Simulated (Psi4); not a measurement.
**HF/STO-3G run of GaH2O2F (SMILES [OH][Ga]([OH])[F])**

Aim: the vertical ionisation energy of GaH2O2F at HF/STO-3G, from 2 runs. 

Program for the calculation: Psi4 1.11.

1 further run of the same task is left out (it didn't finish). Runs told in other sessions of the task aren't counted.

## 1. The structure to begin with

GaH2O2F: 6 atoms, total charge 0, spin state singlet. SMILES: `[OH][Ga]([OH])[F]`. The shape is that of a PBE0-D4/def2-TZVP optimisation. This is one conformer, not always the lowest.

Bond lengths: O1–Ga2 1.769 Å, Ga2–O3 1.762 Å, Ga2–F4 1.743 Å, O1–H5 0.960 Å, O3–H6 0.960 Å. Angles: O1–Ga2–O3 123.2°, O1–Ga2–F4 118.9°, O3–Ga2–F4 117.8°, Ga2–O1–H5 113.2°, Ga2–O3–H6 112.9°.

## 2. A single-point energy at HF/STO-3G

input.in

```
memory 2200 mb

molecule {
  O     -0.56162660     2.55301999    -1.08621458
  Ga    -0.12887932    -0.64704223    -0.22223179
  O      1.50119843    -1.59171631     2.52335129
  F     -1.36551610    -3.00239687    -2.16335847
  H     -1.49061597     2.75711042    -2.63201055
  H      2.12443011    -0.18972850     3.49315874
  units au
  symmetry c1
  no_reorient
  no_com
}

set basis STO-3G
set reference rhf
set puream true
set e_convergence 1e-09
set d_convergence 1e-08
set scf_type pk

result, w = energy("scf", return_wfn=True)
oeprop(w, "QUADRUPOLE", "MULLIKEN_CHARGES", "LOWDIN_CHARGES")
```

Started as:

```bash
psi4 input.in input.out -n 1
```

input.out:

```text
[...]
  Running in c1 symmetry.
[...]
  Nuclear repulsion =  297.914371546032044
[...]
  Multiplicity = 1
[...]
  Nalpha       = 29
  Nbeta        = 29
[...]
    Number of basis functions: 35
[...]
   @RHF iter   1: -2147.43059821893485   -3.56273e+00   1.81640e-02 ADIIS/DIIS
[...]
   @RHF iter  14: -2147.79085402329292   -3.63798e-12   8.03189e-09 DIIS
[...]
    Orbital Energies [Eh]
    ---------------------
    Doubly Occupied:
       1A   -374.639175     2A    -46.708975     3A    -41.933895
       4A    -41.924701     5A    -41.923265     6A    -25.808461
       7A    -20.191742     8A    -20.186917     9A     -5.804891
      10A     -3.954242    11A     -3.947865    12A     -3.946517
      13A     -1.393835    14A     -1.226716    15A     -1.217263
      16A     -0.580828    17A     -0.557542    18A     -0.469590
      19A     -0.436502    20A     -0.431876    21A     -0.404897
      22A     -0.393656    23A     -0.390374    24A     -0.386923
      25A     -0.345334    26A     -0.328813    27A     -0.318512
      28A     -0.302982    29A     -0.292570
[...]
  @RHF Final Energy: -2147.79085402329292
   => Energetics <=
    Nuclear Repulsion Energy =            297.9143715460320436
    One-Electron Energy =               -3610.5127344969505430
    Two-Electron Energy =                1164.8075089276253493
    Total Energy =                      -2147.7908540232929226
[...]
 Multipole Moments:
 ------------------------------------------------------------------------------------
     Multipole            Electronic (a.u.)      Nuclear  (a.u.)        Total (a.u.)
 ------------------------------------------------------------------------------------
 L = 1.  Multiply by 2.5417464519 to convert [e a0] to [Debye]
 Dipole X            :          8.0874752           -8.1345150           -0.0470398
 Dipole Y            :         37.2865832          -36.8220696            0.4645136
 Dipole Z            :         13.9027034          -14.0011698           -0.0984664
 Magnitude           :                                                    0.4771596
 L = 2.  Multiply by 1.3450342976 to convert [e a0^2] to [Debye ang]
 Quadrupole XX       :        -64.3005397           44.5839228          -19.7166169
 Quadrupole XY       :         -4.5872099            4.3840272           -0.2031828
[...]
  Mulliken Charges: (a.u.)
   Center  Symbol    Alpha    Beta     Spin     Total
       1     O     4.22515  4.22515  0.00000 -0.45031
       2    GA    15.06837 15.06837  0.00000  0.86326
       3     O     4.22201  4.22201  0.00000 -0.44403
       4     F     4.65395  4.65395  0.00000 -0.30791
       5     H     0.41662  0.41662  0.00000  0.16676
       6     H     0.41389  0.41389  0.00000  0.17222
   Total alpha = 29.00000, Total beta = 29.00000, Total charge =  0.00000
  Lowdin Charges: (a.u.)
   Center  Symbol    Alpha    Beta     Spin     Total
[...]
```

Run time: 2.4 s. Hardware: 1 thread of Intel Xeon Platinum 8375C at 2.90GHz (Ice Lake), shared host; peak memory 0.2 GiB.

## 3. The doublet cation

job.dat

```
memory 2200 mb

molecule {
  1 2
  O     -0.297200     1.351000    -0.574800
  Ga    -0.068200    -0.342400    -0.117600
  O      0.794400    -0.842300     1.335300
  F     -0.722600    -1.588800    -1.144800
  H     -0.788800     1.459000    -1.392800
  H      1.124200    -0.100400     1.848500
  units angstrom
  symmetry c1
}

set {
  reference     uhf
  puream        true
  e_convergence 1e-09
  d_convergence 1e-08
  scf_type      pk
  maxiter       100
}

E, wfn = energy("hf/STO-3G", return_wfn=True)
oeprop(wfn, "MULLIKEN_CHARGES", "MAYER_INDICES", "LOWDIN_CHARGES", title="HF")
print_variables()
```

Started as:

```bash
psi4 -i job.dat -o job.out -n 1
```

job.out (excerpt; [...] marks lines left out):

```text
[...]
  Running in c1 symmetry.
[...]
  Nuclear repulsion =  297.914371308642558
[...]
  Multiplicity = 2
[...]
  Nalpha       = 29
  Nbeta        = 28
[...]
    Number of basis functions: 35
[...]
   @UHF iter   1: -2147.03478362885835   -3.16692e+00   2.22570e-02 DIIS/ADIIS
[...]
   @UHF iter  90: -2147.63434969373884   -2.00089e-11   7.03626e-09 DIIS
[...]
   @S^2 Observed:                7.502402405E-01
[...]
  @UHF Final Energy: -2147.63434969373884
   => Energetics <=
    Nuclear Repulsion Energy =            297.9143713086425578
    One-Electron Energy =               -3571.2810215390227313
    Two-Electron Energy =                1125.7323005366415600
    Total Energy =                      -2147.6343496937388409
  UHF NO Occupations:
  HONO-2 :   27  A 1.9999667
  HONO-1 :   28  A 1.9999410
  HONO-0 :   29  A 1.0000000
  LUNO+0 :   30  A 0.0000590
  LUNO+1 :   31  A 0.0000333
[...]
 Multipole Moments:
 ------------------------------------------------------------------------------------
     Multipole            Electronic (a.u.)      Nuclear  (a.u.)        Total (a.u.)
 ------------------------------------------------------------------------------------
 L = 1.  Multiply by 2.5417464519 to convert [e a0] to [Debye]
 Dipole X            :         -0.9443155            0.9789232            0.0346077
 Dipole Y            :         -2.2132708            2.9808926            0.7676219
 Dipole Z            :         -1.4653779            1.4885783            0.0232005
 Magnitude           :                                                    0.7687518
[...]
  Mulliken Charges: (a.u.)
   Center  Symbol    Alpha    Beta     Spin     Total
       1     O     4.18249  4.18595 -0.00346 -0.36844
       2    GA    15.33515 14.32596  1.00919  1.33889
       3     O     4.17790  4.17970 -0.00180 -0.35761
       4     F     4.58539  4.58928 -0.00390 -0.17467
       5     H     0.36083  0.36064  0.00019  0.27853
       6     H     0.35824  0.35846 -0.00022  0.28330
   Total alpha = 29.00000, Total beta = 28.00000, Total charge =  1.00000
  Lowdin Charges: (a.u.)
   Center  Symbol    Alpha    Beta     Spin     Total
[...]
```

It took 2.8 s on 1 thread of Intel Xeon Platinum 8375C at 2.90GHz (Ice Lake), shared host; peak memory 0.2 GiB.

## 4. Outcome

Level: HF/STO-3G.

| quantity | value |
| --- | --- |
| singlet GaH2O2F: total energy | -2147.79085 Eh |
| singlet GaH2O2F: dipole moment | 1.21 D |
| singlet GaH2O2F: HOMO energy | -7.96 eV |
| singlet GaH2O2F: LUMO energy | 6.55 eV |
| singlet GaH2O2F: HOMO–LUMO gap | 14.52 eV |
| doublet cation: total energy | -2147.63435 Eh |
| doublet cation: HOMO energy (highest over α and β) | -17.73 eV |
| doublet cation: LUMO energy (lowest over α and β) | -3.45 eV |
| doublet cation: ⟨S²⟩ | 0.750 |
| vertical ionisation energy (to the doublet cation), in doubt | 4.259 eV |

Removing an electron at fixed nuclei costs 4.26 eV (98 kcal/mol). The negative HOMO energy of the first species, 7.96 eV, lies 3.70 eV above that difference. This ionisation energy lies far from the orbital energy or is small for a neutral ground state: the minimal basis may be the cause, the hole may sit in another orbital, or the first species is not in its lowest state. In a minimal basis such a difference can be off by several eV, whatever the method. With no_com the log's rotational constants are taken about the origin, not the centre of mass, so they aren't the molecule's. Mulliken charges (singlet GaH2O2F) run from -0.45 on O1 to +0.86 on Ga2; they depend strongly on the basis.
